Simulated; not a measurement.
# CH4BNSi: atomisation energy in Python

How much energy holds CH4BNSi together? Aim: an atomisation energy, for CH4BNSi, run from a script. SMILES: B[SiH2]C#N.

Computed with an electronic-structure code through its Python package. Level of theory: PBE+D3(BJ)/pcseg-2.

## (1) The system

Bond lengths: B1–Si2 1.876 Å, Si2–C3 1.807 Å, C3–N4 1.205 Å, B1–H5 1.211 Å, B1–H6 1.244 Å, Si2–H7 1.458 Å, Si2–H8 1.507 Å. Angles: B1–Si2–C3 107.9°, B1–Si2–H7 110.9°, B1–Si2–H8 109.9°, C3–Si2–H7 109.3°, C3–Si2–H8 109.2°, H7–Si2–H8 109.6°, Si2–B1–H5 123.6°, Si2–B1–H6 121.4°, H5–B1–H6 115.0°, Si2–C3–N4 174.4°.

The script holds or builds the structure itself.

## (2) The script

Contents of tae.py:

```python
from collections import Counter

import dft as az

BASIS = "pcseg-2"
FUNCTIONAL = "pbe"
DISPERSION = "d3bj"


def energy_of(molecule, charge=0, unpaired=0):
    calc = (
        molecule.calculation()
        .basis(gaussian=BASIS)
        .functional(FUNCTIONAL, dispersion=DISPERSION)
    )
    if charge:
        calc = calc.charge(charge)
    if unpaired:
        calc = calc.spin("collinear", total=unpaired)
    return calc.run(threads=1).report["free_energy_ev"]

mol = (
    az.Crystal.molecule()
    .atom("B", (-1.0425, 0.8203, -0.3687))
    .atom("Si", (0.2554, -0.1166, 0.6092))
    .atom("C", (1.1653, -1.1689, -0.5435))
    .atom("N", (1.8703, -1.833, -1.2598))
    .atom("H", (-1.191, 0.7077, -1.5652))
    .atom("H", (-1.8109, 1.6277, 0.1829))
    .atom("H", (-0.3652, -0.9474, 1.6335))
    .atom("H", (1.2108, 0.8532, 1.2559))
)

unpaired = {"B": 1, "Si": 2, "C": 2, "N": 3, "H": 1}
counts = Counter(site.symbol for site in mol.cartesian_sites)
atom_energy = {s: energy_of(az.Crystal.molecule().atom(s, (0, 0, 0)), 0, unpaired[s]) for s in counts}
whole = energy_of(mol, 0, 0)
for s, e in atom_energy.items():
    print(f"{s:2s} x{counts[s]}  {e:14.5f} eV")
print(f"CH4BNSi: {whole:.5f} eV")
split = sum(counts[s] * e for s, e in atom_energy.items()) - whole
print(f"atomisation energy (no zero-point term): {split:.3f} eV, {split / sum(counts.values()):.3f} eV an atom")
```

## (3) The calls as engine input

The package turns the script's settings into the engine's input (first run):

```yaml
crystal:
  periodic: [false, false, false]
  atoms:
    - { symbol: B, position_ang: [0.0, 0.0, 0.0] }
basis:
  gaussian:
    orbitals: pcseg-2
hamiltonian:
  xc: pbe
  dispersion: d3bj
magnetization:
  spin_polarized: true
  initial_magnetization: 1.0
```

## (4) Running it

Command:

```console
> python tae.py
```

Output:

```text
B  x1      -669.67814 eV
Si x1     -7870.36082 eV
C  x1     -1028.48099 eV
N  x1     -1483.89080 eV
H  x4       -13.60312 eV
CH4BNSi: -11137.30465 eV
atomisation energy (no zero-point term): 30.481 eV, 3.810 eV an atom
```

It took 5.9 s on 1 thread of Arm Neoverse V1, shared host; peak memory 0.23 GiB.

## (5) What changed from run to run

The engine's inputs for some of the other runs:

Run 3, against run 1:

```diff
@@ -4 +4 @@
-    - { symbol: B, position_ang: [0.0, 0.0, 0.0] }
+    - { symbol: C, position_ang: [0.0, 0.0, 0.0] }
@@ -13 +13 @@
-  initial_magnetization: 1.0
+  initial_magnetization: 2.0
```

Run 4, against run 1:

```diff
@@ -4 +4 @@
-    - { symbol: B, position_ang: [0.0, 0.0, 0.0] }
+    - { symbol: "N", position_ang: [0.0, 0.0, 0.0] }
@@ -13 +13 @@
-  initial_magnetization: 1.0
+  initial_magnetization: 3.0
```

Run 6, against run 1:

```diff
@@ -4 +4,8 @@
-    - { symbol: B, position_ang: [0.0, 0.0, 0.0] }
+    - { symbol: B, position_ang: [-1.0425, 0.8203, -0.3687] }
+    - { symbol: Si, position_ang: [0.2554, -0.1166, 0.6092] }
+    - { symbol: C, position_ang: [1.1653, -1.1689, -0.5435] }
+    - { symbol: "N", position_ang: [1.8703, -1.833, -1.2598] }
+    - { symbol: H, position_ang: [-1.191, 0.7077, -1.5652] }
+    - { symbol: H, position_ang: [-1.8109, 1.6277, 0.1829] }
+    - { symbol: H, position_ang: [-0.3652, -0.9474, 1.6335] }
+    - { symbol: H, position_ang: [1.2108, 0.8532, 1.2559] }
@@ -11,3 +17,0 @@
-magnetization:
-  spin_polarized: true
-  initial_magnetization: 1.0
```

## (6) The runs side by side

From the records of these 6 runs:

```csv
run,system,unpaired or total moment,energy (eV),<S²>,SCF cycles,CPU time (s)
1,B,1,-669.6781,0.75,47,0.55
2,Si,2,-7870.3608,2.00,42,0.9
3,C,2,-1028.4810,2.00,29,0.27
4,N,3,-1483.8908,3.75,9,0.13
5,H,1,-13.6031,0.75,7,0.05
6,CH4BNSi,not set,-11137.3046,0.00,19,3.5
```

Totals carry meaning only in balanced differences at one level of theory.

## (7) Summary of results

| quantity | value |
| --- | --- |
| atomisation energy, no zero point | 30.481 eV |
| runs compared | 6 |

**Reading.** Zero-point motion and spin-orbit terms of the atoms are left out, and both would lower it. 30.481 eV from the electronic energies, without the zero-point term. The geometry is a force-field or estimated start, not a minimum of this method, and the basis set is short of its limit. All parts are taken at fixed geometry, without zero-point energy.
